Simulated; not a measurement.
# Zn2CdSe3: a trial structure relaxed, part 3 of 3

The task: take a trial cell of Zn2CdSe3 to zero force and stress.

DFT PBE, scalar-relativistic, plane waves, PAW.

## 4. Relaxation on the finer mesh

The end of the coarse run is made exact in the group found at a tolerance of 0.06 Å and reduced to its primitive cell.

File input.yaml:

```yaml
crystal:
  lattice:
    - [4.7021579155, 0.0, 0.0]
    - [-2.3510789577, 4.0721882074, 0.0]
    - [0.0, 0.0, 10.4181155803]
  atoms:
    - { symbol: Zn, position: [0.3333333333, 0.6666666667, 0.5] }
    - { symbol: Zn, position: [0.6666666667, 0.3333333333, 0.5] }
    - { symbol: Cd, position: [0.0, 0.0, 0.0] }
    - { symbol: Se, position: [0.0, 0.0, 0.5] }
    - { symbol: Se, position: [0.0, 0.0, 0.2420784576] }
    - { symbol: Se, position: [0.0, 0.0, 0.7579215424] }
basis:
  ecutwfc: 420
kpoints:
  mp_grid: { grid: [12, 12, 4] }
hamiltonian:
  xc: pbe
scf:
  occupations: { method: gaussian, width: 0.1 }
output:
  forces: true
  stress: true
  eigenvalues: true
relax:
  adjacent_minimum: "off"
  f_tol: 0.01
  max_steps: 80
  cell: { stress_tol: 0.05 }
```

Started as:

```
> dft run input.yaml --threads 1 --pin off --max-ram 2560MiB --backend cpu --events-out ev --progress --plain --runs-dir out
```

Output:

```text
Warning: RAYON_NUM_THREADS=1 ignored (pool sized by the plan → 1); use --threads N
Engine: dft, aarch64-unknown-linux-gnu
Pseudopotentials: kind: paw
Pseudopotential: Zn, paw, valence charge 12, recommended cutoff 420 eV (normal), Zn.paw
Pseudopotential: Cd, paw, valence charge 20, recommended cutoff 420 eV (normal), Cd.paw
Pseudopotential: Se, paw, valence charge 16, recommended cutoff 420 eV (normal), Se.paw
Functional definition: PBE
  parameter kappa = 0.804
  parameter beta = 0.06672455060314922
  exchange = pbe_x(kappa = kappa, mu = beta*pi^2/3)
  correlation = pbe_c(beta = beta)
Crystal: 6 atoms, lattice volume = 199.487 Å³
Basis set: ecut = 420 eV, 3869 PW (Γ), exchange–correlation on 64×64×144 points (8 copies of the dense FFT grid, shifted against one another)
Bands: 56, of which v1, the nominal top of the filled ones, is band 46 counted from 1 (45 counted from 0)
Symmetry: 24 space group operations
Space group: P6/mmm (ITA 191), of the structure as read, at distance tolerance 5.8e-5 Å
k-points: 57 of 576
Non-local potential: Zn, projectors of the file, l = 0: 2, l = 1: 2, l = 2: 3, l = 3: 1
Non-local potential: Cd, projectors of the file, l = 0: 3, l = 1: 2, l = 2: 2, l = 3: 1
Non-local potential: Se, projectors of the file, l = 0: 2, l = 1: 2, l = 2: 3, l = 3: 1
PAW form: soft (Blöchl's): semilocal exchange-correlation on the pseudo side does not see the compensation charge
PAW one-centre angular grid: Zn, 590 points (default); XC on 64 Gauss nodes
PAW one-centre angular grid: Cd, 590 points (default); XC on 64 Gauss nodes
PAW one-centre angular grid: Se, 590 points (default); XC on 64 Gauss nodes
Initial density: superposition of atomic densities (neutral atoms: chi_scale 0, normalization atom), corrected by the library's trained network
Initial wavefunctions: pseudopotential atomic-orbital guess
Functional: x = pbe(κ = 0.804, μ = 0.2195149727645171), c = pbe(β = 0.06672455060314922)
SCF iter   1: F=—  HF=-31297.551160 eV  |F-HF|=—  |Δ(HF+E_count)|=         —  Δρ=6.57e-3  dr2=2.26e-1  ethr=1.77e-3  ⟨swp⟩=7.6  Hψ=12519  notcnv=0  defer=23
preconditioner: auto → LDOS  [metal: Δε(μ)=0.030 eV  Ē_g=10.290 eV  σ=0.100 eV  W_gap=0.16  n_scr=48 (ndim 8)  ℏωp=19.3 eV  f_vac=0.283  D(μ)=3.58/eV (n_scr^D=22)  β→1.0]
SCF iter   2: F=—  HF=-31297.500749 eV  |F-HF|=—  |Δ(HF+E_count)|=   5.04e-2  Δρ=2.14e-3  dr2=1.14e-2  ethr=2.46e-4  ⟨swp⟩=2.1  Hψ=5439  notcnv=0  defer=146
SCF iter   3: F=—  HF=-31297.500316 eV  |F-HF|=—  |Δ(HF+E_count)|=   4.33e-4  Δρ=9.56e-4  dr2=1.74e-3  ethr=1.24e-5  ⟨swp⟩=2.0  Hψ=5722  notcnv=0  defer=146
SCF iter   4: F=—  HF=-31297.499790 eV  |F-HF|=—  |Δ(HF+E_count)|=   5.26e-4  Δρ=2.85e-4  dr2=1.78e-4  ethr=1.89e-6  ⟨swp⟩=2.0  Hψ=5666  notcnv=0  defer=146
SCF iter   5: F=—  HF=-31297.499774 eV  |F-HF|=—  |Δ(HF+E_count)|=   1.66e-5  Δρ=1.70e-4  dr2=3.88e-5  ethr=1.93e-7  ⟨swp⟩=2.1  Hψ=4370  notcnv=0  defer=146
SCF iter   6: F=—  HF=-31297.499883 eV  |F-HF|=—  |Δ(HF+E_count)|=   1.09e-4  Δρ=3.58e-5  dr2=3.79e-6  ethr=4.22e-8  ⟨swp⟩=2.0  Hψ=4264  notcnv=0  defer=146
SCF iter   7: F=—  HF=-31297.499883 eV  |F-HF|=—  |Δ(HF+E_count)|=   5.95e-7  Δρ=1.12e-5  dr2=3.24e-7  ethr=4.12e-9  ⟨swp⟩=2.6  Hψ=5152  notcnv=0  defer=146
SCF iter   8: F=-31297.499883 eV  HF=-31297.499883 eV  |F-HF|=1.81e-8  |Δ(HF+E_count)|=   2.21e-7  Δρ=3.47e-6  dr2=2.80e-8  ethr=1.09e-10  ⟨swp⟩=10.6  Hψ=13884  notcnv=0
SCF 1 converged in 8 iterations: F = -31297.499883 eV  dr2 = 2.80e-8
relax step   1: F+E_penalty+E_count = -31297.49988341 eV  Δ(F+E_penalty+E_count) = +0.000e0 eV  max|allowed force component| = 9.106e-2 eV/Å  Δτ_max = 0.0000 Å  P = -0.654 GPa  Ω = 199.487 Å³  (8 SCF iters, dr2 threshold 1.00e-7 eV, accepted)
Crystal: 6 atoms, lattice volume = 195.239 Å³
Basis set: ecut = 420 eV, 3797 PW (Γ), exchange–correlation on 64×64×144 points (8 copies of the dense FFT grid, shifted against one another)
Initial density: handed on by an earlier stage of this run
Initial wavefunctions: those handed on with the density
iter 1 solved again at ethr=5.77e-5 eV; its pass at ethr=3.10e-3 eV (dr2=5.31e-2 eV) is discarded
SCF iter   1: F=—  HF=-31297.541252 eV  |F-HF|=—  |Δ(HF+E_count)|=         —  Δρ=2.89e-3  dr2=5.29e-2  ethr=5.77e-5  ⟨swp⟩=1.8  Hψ=13820  notcnv=0
preconditioner: auto → LDOS  [metal: Δε(μ)=0.045 eV  Ē_g=10.414 eV  σ=0.100 eV  W_gap=0.24  n_scr=36 (ndim 8)  ℏωp=19.5 eV  f_vac=0.270  D(μ)=3.63/eV (n_scr^D=22)  β→1.0]
SCF iter   2: F=—  HF=-31297.536407 eV  |F-HF|=—  |Δ(HF+E_count)|=   4.85e-3  Δρ=1.72e-3  dr2=1.40e-2  ethr=5.75e-5  ⟨swp⟩=2.1  Hψ=5250  notcnv=0
SCF iter   3: F=—  HF=-31297.533759 eV  |F-HF|=—  |Δ(HF+E_count)|=   2.65e-3  Δρ=5.89e-4  dr2=1.48e-3  ethr=1.52e-5  ⟨swp⟩=2.0  Hψ=5012  notcnv=0
SCF iter   4: F=—  HF=-31297.533520 eV  |F-HF|=—  |Δ(HF+E_count)|=   2.39e-4  Δρ=3.85e-4  dr2=3.40e-4  ethr=1.61e-6  ⟨swp⟩=2.0  Hψ=5114  notcnv=0  defer=1
SCF iter   5: F=—  HF=-31297.533540 eV  |F-HF|=—  |Δ(HF+E_count)|=   2.00e-5  Δρ=5.21e-5  dr2=3.29e-6  ethr=3.70e-7  ⟨swp⟩=2.0  Hψ=4310  notcnv=0  defer=1
SCF iter   6: F=-31297.533542 eV  HF=-31297.533542 eV  |F-HF|=8.67e-8  |Δ(HF+E_count)|=   1.66e-6  Δρ=1.98e-5  dr2=5.93e-7  ethr=6.52e-10  ⟨swp⟩=8.4  Hψ=17001  notcnv=0
SCF 2 converged in 6 iterations: F = -31297.533542 eV  dr2 = 5.93e-7
relax step   2: F+E_penalty+E_count = -31297.53354176 eV  Δ(F+E_penalty+E_count) = -3.366e-2 eV  max|allowed force component| = 4.051e-2 eV/Å  Δτ_max = 0.0312 Å  P = +0.128 GPa  Ω = 195.239 Å³  energy of the carried Pulay correction = +7.158e-4 eV  (6 SCF iters, dr2 threshold 6.00e-7 eV, accepted)
Crystal: 6 atoms, lattice volume = 196.132 Å³
iter 1 solved again at ethr=5.13e-7 eV; its pass at ethr=3.10e-3 eV (dr2=4.72e-4 eV) is discarded
SCF iter   1: F=—  HF=-31297.534646 eV  |F-HF|=—  |Δ(HF+E_count)|=         —  Δρ=3.34e-4  dr2=3.83e-4  ethr=5.13e-7  ⟨swp⟩=3.0  Hψ=14818  notcnv=0
preconditioner: auto → LDOS  [metal: Δε(μ)=0.006 eV  Ē_g=10.383 eV  σ=0.100 eV  W_gap=0.03  n_scr=36 (ndim 8)  ℏωp=19.5 eV  f_vac=0.273  D(μ)=4.35/eV (n_scr^D=36)  β→1.0]
SCF iter   2: F=—  HF=-31297.534593 eV  |F-HF|=—  |Δ(HF+E_count)|=   5.32e-5  Δρ=2.35e-4  dr2=1.34e-4  ethr=4.17e-7  ⟨swp⟩=2.0  Hψ=5769  notcnv=0
SCF iter   3: F=—  HF=-31297.534663 eV  |F-HF|=—  |Δ(HF+E_count)|=   7.00e-5  Δρ=1.09e-4  dr2=1.80e-5  ethr=1.45e-7  ⟨swp⟩=2.0  Hψ=5762  notcnv=0
SCF iter   4: F=—  HF=-31297.534657 eV  |F-HF|=—  |Δ(HF+E_count)|=   5.87e-6  Δρ=3.51e-5  dr2=2.30e-6  ethr=1.96e-8  ⟨swp⟩=2.0  Hψ=4145  notcnv=0
SCF iter   5: F=—  HF=-31297.534656 eV  |F-HF|=—  |Δ(HF+E_count)|=   3.67e-7  Δρ=8.53e-6  dr2=1.73e-7  ethr=2.50e-9  ⟨swp⟩=2.0  Hψ=4713  notcnv=0
SCF iter   6: F=-31297.534657 eV  HF=-31297.534657 eV  |F-HF|=4.35e-9  |Δ(HF+E_count)|=   1.09e-7  Δρ=2.89e-6  dr2=1.41e-8  ethr=1.55e-10  ⟨swp⟩=5.4  Hψ=13016  notcnv=0
SCF 3 converged in 6 iterations: F = -31297.534657 eV  dr2 = 1.41e-8
relax step   3: F+E_penalty+E_count = -31297.53465654 eV  Δ(F+E_penalty+E_count) = -1.115e-3 eV  max|allowed force component| = 9.540e-3 eV/Å  Δτ_max = 0.0044 Å  P = +0.074 GPa  Ω = 196.132 Å³  energy of the carried Pulay correction = +5.641e-4 eV  (6 SCF iters, dr2 threshold 1.42e-7 eV, accepted)
Crystal: 6 atoms, lattice volume = 196.752 Å³
iter 1 solved again at ethr=1.18e-7 eV; its pass at ethr=3.10e-3 eV (dr2=1.09e-4 eV) is discarded
SCF iter   1: F=—  HF=-31297.534607 eV  |F-HF|=—  |Δ(HF+E_count)|=         —  Δρ=1.04e-4  dr2=8.16e-5  ethr=1.18e-7  ⟨swp⟩=2.9  Hψ=14279  notcnv=0
preconditioner: auto → LDOS  [metal: Δε(μ)=0.006 eV  Ē_g=10.372 eV  σ=0.100 eV  W_gap=0.04  n_scr=36 (ndim 8)  ℏωp=19.5 eV  f_vac=0.276  D(μ)=4.39/eV (n_scr^D=36)  β→1.0]
SCF iter   2: F=—  HF=-31297.534631 eV  |F-HF|=—  |Δ(HF+E_count)|=   2.36e-5  Δρ=5.01e-5  dr2=1.48e-5  ethr=8.87e-8  ⟨swp⟩=2.0  Hψ=4516  notcnv=0
SCF iter   3: F=—  HF=-31297.534703 eV  |F-HF|=—  |Δ(HF+E_count)|=   7.20e-5  Δρ=3.13e-5  dr2=2.68e-6  ethr=1.61e-8  ⟨swp⟩=2.1  Hψ=4651  notcnv=0
SCF iter   4: F=—  HF=-31297.534702 eV  |F-HF|=—  |Δ(HF+E_count)|=   5.18e-7  Δρ=1.36e-5  dr2=3.61e-7  ethr=2.91e-9  ⟨swp⟩=2.0  Hψ=4791  notcnv=0
SCF iter   5: F=—  HF=-31297.534702 eV  |F-HF|=—  |Δ(HF+E_count)|=   1.25e-7  Δρ=2.56e-6  dr2=1.73e-8  ethr=3.92e-10  ⟨swp⟩=2.0  Hψ=4875  notcnv=0
SCF iter   6: F=-31297.534702 eV  HF=-31297.534702 eV  |F-HF|=2.18e-10  |Δ(HF+E_count)|=   5.14e-9  Δρ=1.06e-6  dr2=2.31e-9  ethr=1.62e-11  ⟨swp⟩=4.2  Hψ=11529  notcnv=0
SCF 4 converged in 6 iterations: F = -31297.534702 eV  dr2 = 2.31e-9
relax step   4: F+E_penalty+E_count = -31297.53470222 eV  Δ(F+E_penalty+E_count) = -4.567e-5 eV  max|allowed force component| = 1.542e-3 eV/Å  Δτ_max = 0.0010 Å  P = -0.003 GPa  Ω = 196.752 Å³  energy of the carried Pulay correction = +4.591e-4 eV  (6 SCF iters, dr2 threshold 1.49e-8 eV, accepted)
Initial wavefunctions: pseudopotential atomic-orbital guess (no wavefunctions were taken with the density)
iter 1 solved again at ethr=1.62e-6 eV; its pass at ethr=3.10e-3 eV (dr2=1.49e-3 eV) is discarded
SCF iter   1: F=—  HF=-31297.529822 eV  |F-HF|=—  |Δ(HF+E_count)|=         —  Δρ=1.65e-4  dr2=2.85e-6  ethr=1.62e-6  ⟨swp⟩=2.9  Hψ=19204  notcnv=0
eigensolver tolerance schedule: the retry pair's looser diagonalisation over-reported the residual by 522.26 of it (diagonalisation noise at 0.38 of the residual, at the tolerance the schedule requests for it); recorded, not acted on — ethr = c·dr2/N_el stays at c = 1.0e-1
preconditioner: auto → LDOS  [metal: Δε(μ)=0.007 eV  Ē_g=10.373 eV  σ=0.100 eV  W_gap=0.04  n_scr=36 (ndim 8)  ℏωp=19.5 eV  f_vac=0.275  D(μ)=4.38/eV (n_scr^D=36)  β→1.0]
SCF iter   2: F=—  HF=-31297.534227 eV  |F-HF|=—  |Δ(HF+E_count)|=   4.40e-3  Δρ=3.24e-5  dr2=4.46e-6  ethr=3.10e-9  ⟨swp⟩=3.0  Hψ=6135  notcnv=0
SCF iter   3: F=—  HF=-31297.534227 eV  |F-HF|=—  |Δ(HF+E_count)|=   5.67e-8  Δρ=2.10e-5  dr2=5.89e-7  ethr=3.10e-9  ⟨swp⟩=2.0  Hψ=5680  notcnv=0
SCF iter   4: F=—  HF=-31297.534226 eV  |F-HF|=—  |Δ(HF+E_count)|=   5.18e-7  Δρ=7.87e-6  dr2=1.03e-7  ethr=6.40e-10  ⟨swp⟩=2.0  Hψ=4443  notcnv=0
SCF iter   5: F=—  HF=-31297.534227 eV  |F-HF|=—  |Δ(HF+E_count)|=   5.51e-7  Δρ=2.70e-6  dr2=2.39e-8  ethr=1.12e-10  ⟨swp⟩=2.0  Hψ=4532  notcnv=0
SCF iter   6: F=—  HF=-31297.534227 eV  |F-HF|=—  |Δ(HF+E_count)|=   3.86e-8  Δρ=6.82e-7  dr2=1.75e-9  ethr=2.60e-11  ⟨swp⟩=2.0  Hψ=4672  notcnv=0
SCF iter   7: F=—  HF=-31297.534227 eV  |F-HF|=—  |Δ(HF+E_count)|=   8.61e-9  Δρ=2.02e-7  dr2=8.38e-11  ethr=1.91e-12  ⟨swp⟩=2.0  Hψ=4688  notcnv=0
SCF iter   8: F=-31297.534227 eV  HF=-31297.534227 eV  |F-HF|=2.18e-11  |Δ(HF+E_count)|=  1.53e-10  Δρ=4.32e-8  dr2=3.67e-12  ethr=1.00e-12  ⟨swp⟩=4.6  Hψ=11712  notcnv=0
SCF 5 converged in 8 iterations: F = -31297.534227 eV  dr2 = 3.67e-12
relax step   5: F+E_penalty+E_count = -31297.53422674 eV  Δ(F+E_penalty+E_count) = +4.755e-4 eV  max|allowed force component| = 1.510e-3 eV/Å  Δτ_max = 0.0000 Å  P = -0.003 GPa  Ω = 196.752 Å³  stress off target by 5.89e-3 GPa  SCF on the basis re-selected at this cell (its energy is not comparable with the rows above)  (8 SCF iters)
basis re-selected at this cell: Δ(F+E_penalty+E_count) = +4.755e-4 eV, ΔP = -0.000 GPa vs the last step (what re-selecting the basis moved, of the pressure what is left beyond the Pulay correction that the steps carried, after the strain that the cell walked since its last selection, with what the two solves' SCF thresholds leave and, on support functions, any second-order correction that the steps lacked; it is no measure of the basis error at this ecutwfc). This SCF's stress stands 5.89e-3 GPa from its target on what of the cell is left free (relax.cell.stress_tol is 5.00e-2 GPa) and its largest allowed force component is 1.51e-3 eV/Å (relax.f_tol is 1.00e-2 eV/Å): within both
SCF converged after 8 iterations
Free energy (F): -31297.534227 eV
Harris-Foulkes:  -31297.534227 eV  (|F-HF|=2.18e-11)
Internal energy: -31297.512309 eV  (E = F + TS)
E sigma→0 (E₀):  -31297.523268 eV
Entropy (-TS):   -0.021918 eV (-3.653 meV/atom)
Fermi energy:    4.367543 eV
--- Per-component energies (eV) ---
  E_band       = -1964.817717
  E_kinetic    = 1115.688113
  E_local      = -18643.380287  (includes V_loc(G=0)·N_el)
  E_nonlocal   = -525.029315
  E_hartree    = 8689.810796
  E_xc         = -758.619123
  E_vxc        = -612.746814  (∫ρ·V_xc dr)
  E_paw        = -13473.278534  (= ΣΔE_a)
  E_vpaw       = -678.968518  (= ΣTr[D̂ρ^β])
  E_aug_tail   = -0.002473  (compensation charges beyond the density's cutoff)
  E_ewald      = -7702.701487
  E_smearing   = -0.021918  (= −TS)
  E_closure    = 0.000000  (closes the sum)
  Σ components = -31297.534227   (vs F -31297.534227, Δ=0.00e0)
--- Forces (eV/Å), atoms counted from 1 ---
  atom   1  Zn     0.00000000    -0.00000000     0.00000000
  atom   2  Zn    -0.00000000     0.00000000     0.00000000
  atom   3  Cd     0.00000000     0.00000000     0.00000000
  atom   4  Se     0.00000000     0.00000000     0.00000000
  atom   5  Se     0.00000000     0.00000000    -0.00150977
  atom   6  Se     0.00000000     0.00000000     0.00150977
  max |Σ_I F_I| component: 2.59e-16 eV/Å
--- Stress (GPa, compression-positive) ---
       -0.001795       0.000000       0.000000
       -0.000000      -0.001795       0.000000
        0.000000       0.000000      -0.005889
  P = ⅓ Tr σ = -0.0032 GPa (-0.032 kbar)
--- Band table (eV; the first three rows and the last of 57) ---
  k-point 0: bands = ["-97.9848", "-59.0684", "-59.0351", "-59.0351", "-45.0138", "-45.0066", "-45.0066", "-44.9937", "-44.9937", "-42.4144", "-42.4141", "-42.3359", "-42.3359", "-42.3359", "-42.3359", "-42.1230", "-42.1230", "-42.1230", "-42.1230", "-10.6527", "-7.5152", "-7.2745", "-3.8933", "-3.8933", "-3.8508", "-3.7824", "-3.7824", "-3.5312", "-3.5312", "-3.2401", "-3.2401", "-3.1742", "-3.1742", "-3.1177", "-2.9380", "-2.9380", "-2.8847", "-0.7824", "0.4330", "0.9012", "0.9012", "1.0621", "4.0958", "4.0958", "4.2752", "4.2752", "5.3881", "5.3881", "5.5906", "6.5573", "6.6511", "6.6956", "10.2300", "10.5486", "10.5486", "11.0256"]
  k-point 1: bands = ["-97.9848", "-59.0684", "-59.0351", "-59.0351", "-45.0138", "-45.0066", "-45.0066", "-44.9937", "-44.9937", "-42.4145", "-42.4139", "-42.3359", "-42.3359", "-42.3359", "-42.3359", "-42.1230", "-42.1230", "-42.1230", "-42.1230", "-10.6499", "-7.7165", "-7.0108", "-3.9828", "-3.8935", "-3.8935", "-3.7825", "-3.7825", "-3.5310", "-3.5310", "-3.2401", "-3.2401", "-3.1742", "-3.1742", "-3.1346", "-2.9380", "-2.9380", "-2.8847", "-0.8176", "0.4389", "0.9041", "0.9041", "1.5577", "3.9374", "3.9374", "4.3663", "4.4535", "4.4535", "5.3881", "5.3881", "6.5521", "6.5573", "7.8657", "10.0658", "10.3074", "10.3074", "11.2167"]
  k-point 2: bands = ["-97.9848", "-59.0684", "-59.0351", "-59.0351", "-45.0138", "-45.0066", "-45.0066", "-44.9937", "-44.9937", "-42.4146", "-42.4139", "-42.3359", "-42.3359", "-42.3359", "-42.3359", "-42.1230", "-42.1230", "-42.1230", "-42.1230", "-10.6471", "-7.8231", "-6.8355", "-4.1204", "-3.8937", "-3.8937", "-3.7825", "-3.7825", "-3.5308", "-3.5308", "-3.2401", "-3.2401", "-3.1742", "-3.1742", "-3.1466", "-2.9381", "-2.9381", "-2.8847", "-0.8431", "0.4413", "0.9071", "0.9071", "2.5735", "3.0173", "3.8503", "3.8503", "4.5612", "4.5612", "5.3881", "5.3881", "6.5509", "6.5574", "8.6363", "9.7219", "10.1187", "10.1187", "11.6312"]
  k-point 56: bands = ["-97.9848", "-59.0684", "-59.0351", "-59.0351", "-45.0138", "-45.0066", "-45.0066", "-44.9937", "-44.9937", "-42.4146", "-42.4138", "-42.3359", "-42.3359", "-42.3359", "-42.3359", "-42.1229", "-42.1229", "-42.1229", "-42.1229", "-10.3759", "-7.7380", "-6.7191", "-4.1073", "-3.9069", "-3.9069", "-3.7683", "-3.7683", "-3.4387", "-3.4387", "-3.3907", "-3.2300", "-3.0785", "-3.0785", "-3.0742", "-3.0742", "-2.8833", "-2.7691", "-1.8785", "-1.8785", "-0.4111", "2.6874", "2.8863", "2.8863", "3.8287", "3.8651", "3.8651", "5.4375", "5.4375", "6.3732", "7.0126", "7.0126", "8.6674", "8.6674", "9.7473", "12.2866", "12.2866"]
--- Relaxed structure (4 steps of the walk, 4 accepted, 1 SCFs on fresh bases) ---
  F+E_penalty+E_count = -31297.53422674 eV   max|allowed force component| = 1.510e-3 eV/Å   (the final SCF, on the basis selected at the relaxed cell)
  cell:  # Å, volume = 196.7521 Å³
    - [4.722042183853305, -2.898959185119481e-11, 0.0]
    - [-2.361021091901547, 4.0894084889732065, 0.0]
    - [0.0, 0.0, 10.188938697209423]
  atoms:
    - { symbol: Zn, position: [0.33333333333333337, 0.6666666666666667, 0.5] }
    - { symbol: Zn, position: [0.6666666666666667, 0.3333333333333333, 0.5] }
    - { symbol: Cd, position: [8.273795617036296e-34, 9.03854617831568e-34, 0.0] }
    - { symbol: Se, position: [-1.0878290698528359e-34, -2.3121862316548586e-34, 0.5] }
    - { symbol: Se, position: [-7.0595926172180745e-34, 8.407949933212309e-34, 0.24474763041841674] }
    - { symbol: Se, position: [4.72103239230029e-34, 8.40794993359702e-35, 0.7552523695815834] }
```

It took 3 min on 1 thread of Arm Neoverse V1, shared host; peak memory 0.75 GiB.

Step by step:

```
step  E - E(step 1) (eV/cell)  largest force component (eV/Å)  pressure (GPa)  volume (Å³)
   1                   0.0000                          0.0911           -0.65       199.49
   2                  -0.0337                          0.0405            0.13       195.24
   3                  -0.0348                          0.0095            0.07       196.13
   4                  -0.0348                          0.0015            0.00       196.75
   5                  -0.0343                          0.0015            0.00       196.75
```

Step 1 is the start. Step 5 repeats the geometry before it on a plane-wave basis chosen anew for that cell, so its energy need not be comparable with the rows above.

|  | before | after | change |
| --- | --- | --- | --- |
| a (Å) | 4.702 | 4.722 | +0.4 % |
| b (Å) | 4.702 | 4.722 | +0.4 % |
| c (Å) | 10.418 | 10.189 | -2.2 % |
| volume (Å³/atom) | 33.25 | 32.79 | -1.4 % |
| shortest distance (Å) | 2.522 | 2.494 | -1.1 % |
| space group (0.01 Å) | P6/mmm | P6/mmm | same |

The run keeps the 24 symmetry operations of the start, so it could not have lowered the symmetry.

## 5. Summary of results

The summary covers parts 1 to 3. Changes of volume or cell count from the first structure of part 1.

```
                              quantity                                                                        value
symmetry at the end (tolerance 0.05 Å)                                                 space group P6/mmm (No. 191)
                     conventional cell  a = 4.722 Å, b = 4.722 Å, c = 10.189 Å, α = 90.00°, β = 90.00°, γ = 120.00°
                                volume                                                                32.79 Å³/atom
              energy over the elements                                                                +0.37 eV/atom
                       gap on the mesh                                                                 none (metal)
```

What this shows: The space group P6/mmm (No. 191) is kept, and the volume per atom grows by 35.6 % from the first guess. With a positive formation energy it can't be a ground state. No finished test with a distortion of lower symmetry is shown, so the end may be a saddle point. Spin polarisation is off in the runs that give these values; a magnetic solution could lie lower.
